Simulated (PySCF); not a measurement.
# C₈H₁₃GeN: NMR shifts in solvents, part 2 of 2

PySCF 2.14.0. Atoms count from 0. The steps go on from the part before.

### Step 5. Nuclear shieldings: PBE0/pcSseg-1 in methanol

What the job is given:

```
{"job": {"kind": "nmr", "xc": "PBE0", "basis": "pcSseg-1", "solvent": "methanol", "pop": false}, "charge": 0, "multiplicity": 1}
C     -1.874949    -0.593575     1.587123
Ge    -1.101732    -0.083956    -0.134123
C     -1.767301     1.673100    -0.670539
C     -1.512687    -1.422991    -1.494581
C      0.844299     0.039077     0.079501
C      1.415460     1.005397     0.916715
C      2.801892     1.063120     1.052281
N      3.638157     0.241262     0.422568
C      3.103278    -0.678922    -0.374515
C      1.729794    -0.821316    -0.578256
H     -1.636494     0.157453     2.354802
H     -1.472888    -1.562925     1.916438
H     -2.969599    -0.675419     1.510907
H     -1.340539     1.968993    -1.640087
H     -2.863868     1.659708    -0.760218
H     -1.492093     2.434713     0.074164
H     -1.158321    -2.418700    -1.188733
H     -1.042142    -1.163591    -2.454651
H     -2.600305    -1.480622    -1.649209
H      0.794234     1.718200     1.467682
H      3.259017     1.816227     1.705630
H      3.805925    -1.347873    -0.886277
H      1.365537    -1.602507    -1.251239
```

With the program's defaults for keys left out, this is: GIAO PBE0/pcSseg-1 NMR shielding, non-relativistic, IEF-PCM methanol.

The program printed:

```text
coarse grid: 86112 points
cycle   1  E = -2443.3799283486  dE =  4.598e-01  |g| = 9.867e-01  |ddm| = 4.564e+00
cycle   2  E = -2443.3506686426  dE =  2.926e-02  |g| = 1.031e+00  |ddm| = 1.196e+00
cycle   3  E = -2443.4892785162  dE = -1.386e-01  |g| = 8.372e-02  |ddm| = 6.815e-01
cycle   4  E = -2443.4900599191  dE = -7.814e-04  |g| = 3.728e-02  |ddm| = 7.603e-02
cycle   5  E = -2443.4903533331  dE = -2.934e-04  |g| = 8.391e-03  |ddm| = 3.207e-02
cycle   6  E = -2443.4903667082  dE = -1.338e-05  |g| = 3.218e-03  |ddm| = 1.059e-02
cycle   7  E = -2443.4903691277  dE = -2.420e-06  |g| = 8.249e-04  |ddm| = 3.205e-03
final grid: 183536 points
cycle   8  E = -2443.4904733514  dE =  8.975e-08  |g| = 1.242e-03  |ddm| = 5.144e-03
cycle   9  E = -2443.4904726277  dE =  7.237e-07  |g| = 2.051e-03  |ddm| = 3.031e-03
cycle  10  E = -2443.4904737685  dE = -1.141e-06  |g| = 1.669e-04  |ddm| = 1.931e-03
cycle  11  E = -2443.4904737744  dE = -5.900e-09  |g| = 2.192e-05  |ddm| = 1.330e-04
cycle  12  E = -2443.4904737745  dE = -7.458e-11  |g| = 6.442e-06  |ddm| = 2.672e-05
converged SCF energy = -2443.4904737745

GIAO shielding tensors (ppm)
atom      isotropic    diamagn.    paramagn.     s11        s22        s33       span
  0 C      186.045     253.481     -67.436    180.829    184.813    192.493     11.664
  1 Ge    1345.884    2757.652   -1411.768   1309.944   1334.634   1393.074     83.131
  2 C      186.976     253.525     -66.549    181.668    186.010    193.250     11.583
  3 C      189.744     253.517     -63.774    185.643    189.990    193.599      7.956
  4 C       24.002     264.661    -240.659    -64.715    -53.435    190.157    254.872
  5 C       48.887     256.694    -207.807    -72.210     47.044    171.827    244.037
  6 C       30.010     252.804    -222.793    -81.030     25.883    145.179    226.209
  7 N      -76.773     335.826    -412.599   -363.612   -169.528    302.820    666.431
  8 C       29.922     252.516    -222.595    -80.491     25.223    145.033    225.523
  9 C       49.695     255.975    -206.279    -71.203     48.664    171.625    242.828
 10 H       30.805      31.852      -1.047     25.187     28.516     38.711     13.524
 11 H       31.066      31.601      -0.535     26.043     28.417     38.737     12.695
 12 H       30.934      29.650       1.284     25.831     27.676     39.295     13.464
 13 H       31.060      31.547      -0.487     26.162     28.187     38.832     12.670
 14 H       30.933      29.660       1.273     25.745     27.816     39.238     13.493
 15 H       30.684      31.974      -1.290     24.944     28.403     38.704     13.759
 16 H       30.645      31.739      -1.094     25.801     27.345     38.790     12.989
 17 H       30.747      31.793      -1.046     25.998     27.402     38.843     12.845
 18 H       30.871      29.538       1.333     25.275     28.294     39.044     13.769
 19 H       23.542      34.936     -11.395     19.453     20.527     30.645     11.193
 20 H       22.530      28.911      -6.381     18.160     22.400     27.031      8.871
 21 H       22.560      28.731      -6.171     18.168     22.465     27.047      8.879
 22 H       23.601      34.959     -11.358     18.853     21.116     30.832     11.979
```

Wall time 3.6 min (1 thread, shared host).

This run: δ C4 161.5, C6 155.5, C5 136.2, C0 -2.1, H20 8.69, H19 7.67 ppm (means over like atoms).

### Step 6. Nuclear shieldings: WP04/pcSseg-1 in chloroform

Same as in step 5 but for these lines:

```diff
@@ -1,2 +1,2 @@
-{"job": {"kind": "nmr", "xc": "PBE0", "basis": "pcSseg-1", "solvent": "methanol", "pop": false}, "charge": 0, "multiplicity": 1}
+{"job": {"kind": "nmr", "xc": "WP04", "basis": "pcSseg-1", "solvent": "chloroform", "pop": false}, "charge": 0, "multiplicity": 1}
 C     -1.874949    -0.593575     1.587123
```

Method: GIAO WP04/pcSseg-1 NMR shielding, non-relativistic, IEF-PCM chloroform.

The program printed:

```text
coarse grid: 86112 points
cycle   1  E = -2464.3734841902  dE =  3.226e-01  |g| = 9.716e-01  |ddm| = 4.658e+00
cycle   2  E = -2464.2545120596  dE =  1.190e-01  |g| = 1.178e+00  |ddm| = 1.786e+00
cycle   3  E = -2464.5822318903  dE = -3.277e-01  |g| = 1.615e-01  |ddm| = 1.051e+00
cycle   4  E = -2464.5854692644  dE = -3.237e-03  |g| = 8.416e-02  |ddm| = 1.554e-01
cycle   5  E = -2464.5869611438  dE = -1.492e-03  |g| = 2.766e-02  |ddm| = 8.309e-02
cycle   6  E = -2464.5871159364  dE = -1.548e-04  |g| = 6.282e-03  |ddm| = 2.686e-02
cycle   7  E = -2464.5871247129  dE = -8.776e-06  |g| = 2.603e-03  |ddm| = 7.013e-03
final grid: 183536 points
cycle   8  E = -2464.5871446367  dE =  3.897e-06  |g| = 4.735e-03  |ddm| = 9.917e-03
cycle   9  E = -2464.5871272538  dE =  1.738e-05  |g| = 9.203e-03  |ddm| = 1.220e-02
cycle  10  E = -2464.5871503933  dE = -2.314e-05  |g| = 8.990e-04  |ddm| = 8.425e-03
cycle  11  E = -2464.5871505586  dE = -1.652e-07  |g| = 1.023e-04  |ddm| = 6.977e-04
cycle  12  E = -2464.5871505603  dE = -1.767e-09  |g| = 9.512e-06  |ddm| = 7.114e-05
cycle  13  E = -2464.5871505604  dE = -1.546e-11  |g| = 5.723e-06  |ddm| = 1.299e-05
converged SCF energy = -2464.5871505604

GIAO shielding tensors (ppm)
atom      isotropic    diamagn.    paramagn.     s11        s22        s33       span
  0 C      171.533     255.323     -83.790    166.140    169.626    178.833     12.693
  1 Ge    1293.841    2764.802   -1470.961   1255.176   1289.051   1337.296     82.120
  2 C      172.342     255.383     -83.040    166.978    170.754    179.295     12.317
  3 C      174.870     255.379     -80.509    170.685    174.348    179.578      8.893
  4 C       11.402     266.680    -255.277    -73.890    -67.021    175.118    249.009
  5 C       37.750     258.497    -220.747    -82.702     37.578    158.373    241.076
  6 C       18.411     253.825    -235.413    -93.549     16.147    132.636    226.185
  7 N      -90.603     332.112    -422.714   -375.522   -179.933    283.647    659.169
  8 C       18.265     253.554    -235.288    -93.306     15.622    132.480    225.787
  9 C       38.531     257.735    -219.203    -81.608     38.910    158.292    239.900
 10 H       31.103      33.070      -1.968     26.026     29.062     38.219     12.193
 11 H       31.305      32.746      -1.440     26.829     28.884     38.203     11.374
 12 H       31.222      29.774       1.448     26.684     28.220     38.760     12.077
 13 H       31.296      32.675      -1.379     26.952     28.662     38.273     11.321
 14 H       31.221      29.791       1.429     26.601     28.355     38.705     12.104
 15 H       31.001      33.245      -2.244     25.809     28.983     38.212     12.403
 16 H       30.935      32.910      -1.975     26.629     27.948     38.229     11.600
 17 H       31.013      32.992      -1.978     26.806     27.978     38.257     11.451
 18 H       31.161      29.688       1.473     26.138     28.819     38.527     12.388
 19 H       24.278      36.604     -12.326     20.361     21.278     31.196     10.836
 20 H       23.181      29.085      -5.903     19.071     22.859     27.614      8.543
 21 H       23.198      28.895      -5.697     19.063     22.908     27.621      8.558
 22 H       24.315      36.572     -12.257     19.763     21.812     31.372     11.609
```

Run time: 3.7 min. Hardware: 1 thread, shared host.

Key values: δ C4 161.7, C6 154.8, C5 135.0, C0 0.2, H20 8.36, H19 7.25 ppm (means over like atoms).

### Step 7. Nuclear shieldings: wB97X-D/pcSseg-1 in chloroform

Same as in step 6 but for these lines:

```diff
@@ -1,2 +1,2 @@
-{"job": {"kind": "nmr", "xc": "WP04", "basis": "pcSseg-1", "solvent": "chloroform", "pop": false}, "charge": 0, "multiplicity": 1}
+{"job": {"kind": "nmr", "xc": "wB97X-D", "basis": "pcSseg-1", "solvent": "chloroform", "pop": false}, "charge": 0, "multiplicity": 1}
 C     -1.874949    -0.593575     1.587123
```

Level: GIAO wB97X-D/pcSseg-1 NMR shielding, non-relativistic, IEF-PCM chloroform.

The program printed:

```text
coarse grid: 86112 points
cycle   1  E = -2444.0540338869  dE =  7.668e-01  |g| = 8.904e-01  |ddm| = 4.500e+00
cycle   2  E = -2444.0772648646  dE = -2.323e-02  |g| = 7.802e-01  |ddm| = 9.263e-01
cycle   3  E = -2444.1358255837  dE = -5.856e-02  |g| = 7.423e-02  |ddm| = 4.517e-01
cycle   4  E = -2444.1364734132  dE = -6.478e-04  |g| = 2.798e-02  |ddm| = 8.574e-02
cycle   5  E = -2444.1366496289  dE = -1.762e-04  |g| = 8.054e-03  |ddm| = 3.076e-02
cycle   6  E = -2444.1366652098  dE = -1.558e-05  |g| = 3.280e-03  |ddm| = 1.346e-02
cycle   7  E = -2444.1366677680  dE = -2.558e-06  |g| = 4.069e-04  |ddm| = 3.641e-03
final grid: 183536 points
cycle   8  E = -2444.1362457402  dE = -2.981e-06  |g| = 6.937e-04  |ddm| = 5.402e-03
cycle   9  E = -2444.1362458428  dE = -1.026e-07  |g| = 4.617e-04  |ddm| = 1.099e-03
cycle  10  E = -2444.1362458868  dE = -4.395e-08  |g| = 1.273e-04  |ddm| = 4.121e-04
cycle  11  E = -2444.1362458903  dE = -3.512e-09  |g| = 5.534e-05  |ddm| = 1.617e-04
cycle  12  E = -2444.1362458912  dE = -9.109e-10  |g| = 1.353e-05  |ddm| = 7.086e-05
converged SCF energy = -2444.1362458912

GIAO shielding tensors (ppm)
atom      isotropic    diamagn.    paramagn.     s11        s22        s33       span
  0 C      186.236     253.312     -67.075    181.599    185.509    191.602     10.003
  1 Ge    1344.682    2757.911   -1413.229   1309.619   1331.099   1393.326     83.707
  2 C      187.113     253.359     -66.246    182.349    186.592    192.396     10.046
  3 C      189.751     253.404     -63.653    186.111    190.157    192.986      6.874
  4 C       24.408     264.948    -240.541    -67.905    -50.182    191.309    259.214
  5 C       48.817     257.649    -208.832    -74.649     49.479    171.620    246.269
  6 C       28.581     252.986    -224.404    -85.339     25.424    145.659    230.998
  7 N      -82.327     335.815    -418.142   -374.722   -176.491    304.231    678.953
  8 C       28.514     252.692    -224.178    -84.743     24.773    145.511    230.254
  9 C       49.651     256.979    -207.328    -73.482     51.081    171.353    244.835
 10 H       30.963      32.076      -1.113     25.382     28.704     38.803     13.421
 11 H       31.194      31.779      -0.585     26.198     28.559     38.825     12.628
 12 H       31.096      29.758       1.338     26.029     27.848     39.410     13.381
 13 H       31.181      31.717      -0.536     26.312     28.321     38.909     12.597
 14 H       31.087      29.766       1.321     25.936     27.975     39.350     13.414
 15 H       30.851      32.215      -1.364     25.151     28.605     38.797     13.646
 16 H       30.796      31.959      -1.163     26.003     27.525     38.859     12.857
 17 H       30.884      32.004      -1.121     26.183     27.568     38.900     12.717
 18 H       30.996      29.633       1.363     25.425     28.418     39.146     13.721
 19 H       23.783      35.267     -11.484     19.736     20.729     30.885     11.149
 20 H       22.651      28.965      -6.314     18.337     22.403     27.212      8.875
 21 H       22.683      28.784      -6.100     18.348     22.478     27.224      8.877
 22 H       23.829      35.284     -11.455     19.126     21.317     31.044     11.918
```

It took 4.6 min on 1 thread, shared host.

Key values: δ C4 160.9, C6 156.7, C5 136.0, C0 -2.4, H20 8.69, H19 7.55 ppm (means over like atoms).

### Step 8. Comparing the runs: NMR shifts

Shifts (ppm) of some atoms, chosen among heavy atoms and hydrogens apart, means over like atoms, with basis size and wall time:

| run | C4 | C6 | C0 | H20 | H19 | Ge1 | N7 | functions | time |
| --- | --- | --- | --- | --- | --- | --- | --- | --- | --- |
| PBE0/pcSseg-1 in chloroform | 160.1 | 155.3 | -2.2 | 8.70 | 7.54 | -17 | 349.8 | 259 | 4 min |
| PBE0/pcSseg-1 in cyclohexane | 158.5 | 155.2 | -2.3 | 8.70 | 7.41 | -17 | 355.1 | 259 | 3.5 min |
| PBE0/pcSseg-1 in methanol | 161.5 | 155.5 | -2.1 | 8.69 | 7.67 | -17 | 345.3 | 259 | 3.6 min |
| WP04/pcSseg-1 in chloroform | 161.7 | 154.8 | 0.2 | 8.36 | 7.25 | -18 | 340.2 | 259 | 3.7 min |
| wB97X-D/pcSseg-1 in chloroform | 160.9 | 156.7 | -2.4 | 8.69 | 7.55 | -16 | 348.5 | 259 | 4.6 min |

### Step 9. What came out

The summary covers parts 1 to 2.

| quantity | value |
| --- | --- |
| point group | C1 |
| rotational constants (main isotopes) | 1.97, 0.62, 0.56 GHz |
| 13C shifts against TMS (PBE0/pcSseg-1, chloroform, means over atoms taken as alike) | 160.1, 155.3, 135.3, -2.2 ppm |
| 1H shifts against TMS (PBE0/pcSseg-1, chloroform, means over atoms taken as alike) | 8.70, 7.54, 0.37 ppm |
| 73Ge shifts against GeMe4 (PBE0/pcSseg-1, chloroform) | -17 ppm |
| 15N shifts against NH3 (PBE0/pcSseg-1, chloroform) | 349.8 ppm |
| range of the shift of N7 (PBE0/pcSseg-1 runs) | 345.3 to 355.1 ppm |

In words: The optimisation took 5 steps and gained 0.095 eV; among the close pairs (by a distance rule), Ge1–C3 changed most, from 1.987 to 1.953 Å. No frequency check was run at this level, so the end point may be a saddle. At PBE0/pcSseg-1: The widest tensor belongs to N7: span 680 ppm, with a paramagnetic part of -417 ppm. NICS(1)zz of -27 ppm above the planar ring from C4 marks a diatropic (aromatic) ring current. At one level, PBE0/pcSseg-1: In ppm, N7 moves most: its shift spreads over 9.8 ppm, from 345.3 (PBE0/pcSseg-1 in methanol) to 355.1 (PBE0/pcSseg-1 in cyclohexane). Spin-orbit coupling is left out, which matters for shieldings and couplings at and beside the heavy atoms.
